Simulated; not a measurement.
# CH6B2O2, SMILES BOBOC: vertical energies of changing the electron count

Program: an electronic-structure code through its Python package.

The cells in order, each with its output:

**Cell 1**
```python
import dft as az
```

**Cell 2**
```python
def total_energy(molecule, charge=0, unpaired=0):
    calc = (
        molecule.calculation()
        .basis(gaussian='def2-SVPD')
        .functional('b3lyp')
        .accuracy('medium')
    )
    if charge:
        calc = calc.charge(charge)
    if unpaired:
        calc = calc.spin('collinear', total=unpaired)
    return calc.run().report['free_energy_ev']
```

**Cell 3**
```python
ch6b2o2 = (
    az.Crystal.molecule()
    .atom('B', [2.0861, -0.2363, 1.0632])
    .atom('O', [0.9087, -0.9546, 0.5759])
    .atom('B', [0.3957, -0.1539, -0.5368])
    .atom('O', [-0.6231, 0.8826, -0.2958])
    .atom('C', [-1.8958, 0.2935, -0.415])
    .atom('H', [1.979, 0.5547, 1.9354])
    .atom('H', [3.1578, -0.496, 0.637])
    .atom('H', [0.7769, -0.359, -1.6377])
    .atom('H', [-2.0542, -0.5013, 0.3506])
    .atom('H', [-2.6613, 1.0762, -0.2355])
    .atom('H', [-2.0698, -0.106, -1.4412])
)
```

**Cell 4**
```python
# total-energy differences at one geometry
parent = total_energy(ch6b2o2, 0, 0)
cation = total_energy(ch6b2o2, 1, 1)
print(f'E(N)   = {parent:.5f} eV')
print(f'E(N-1) = {cation:.5f} eV  (1 unpaired)')
print(f'vertical ionisation energy {cation - parent:.3f} eV')
anion = total_energy(ch6b2o2, -1, 1)
print(f'E(N+1) = {anion:.5f} eV  (1 unpaired)')
print(f'vertical electron affinity {parent - anion:.3f} eV' + ('' if anion < parent else ' (unbound in this basis)'))
print(f'fundamental gap IP - EA = {cation + anion - 2 * parent:.3f} eV')
```
Output:
```text
E(N)   = -6578.46070 eV
E(N-1) = -6568.26908 eV  (1 unpaired)
vertical ionisation energy 10.192 eV
E(N+1) = -6578.79757 eV  (1 unpaired)
vertical electron affinity 0.337 eV
fundamental gap IP - EA = 9.855 eV
```

At this unrelaxed geometry removing an electron costs 10.19 eV and adding one releases 0.34 eV.

Notes:
- These settings explore the input space; basis and method may be short of convergence.
- The geometry is a force-field or estimated start, not a minimum of this method, and the basis set is short of its limit. All parts are taken at fixed geometry, without zero-point energy. At an unrelaxed start these energies can be a whole eV from those at the minimum, and a small affinity can change sign.
- b3lyp holds the VWN-RPA fit, as in Gaussian; the form of ORCA and Turbomole is b3lyp5.
- The whole script took 35 s on 1 thread of Arm Neoverse V2, with other jobs on the host, peak memory 0.44 GiB.
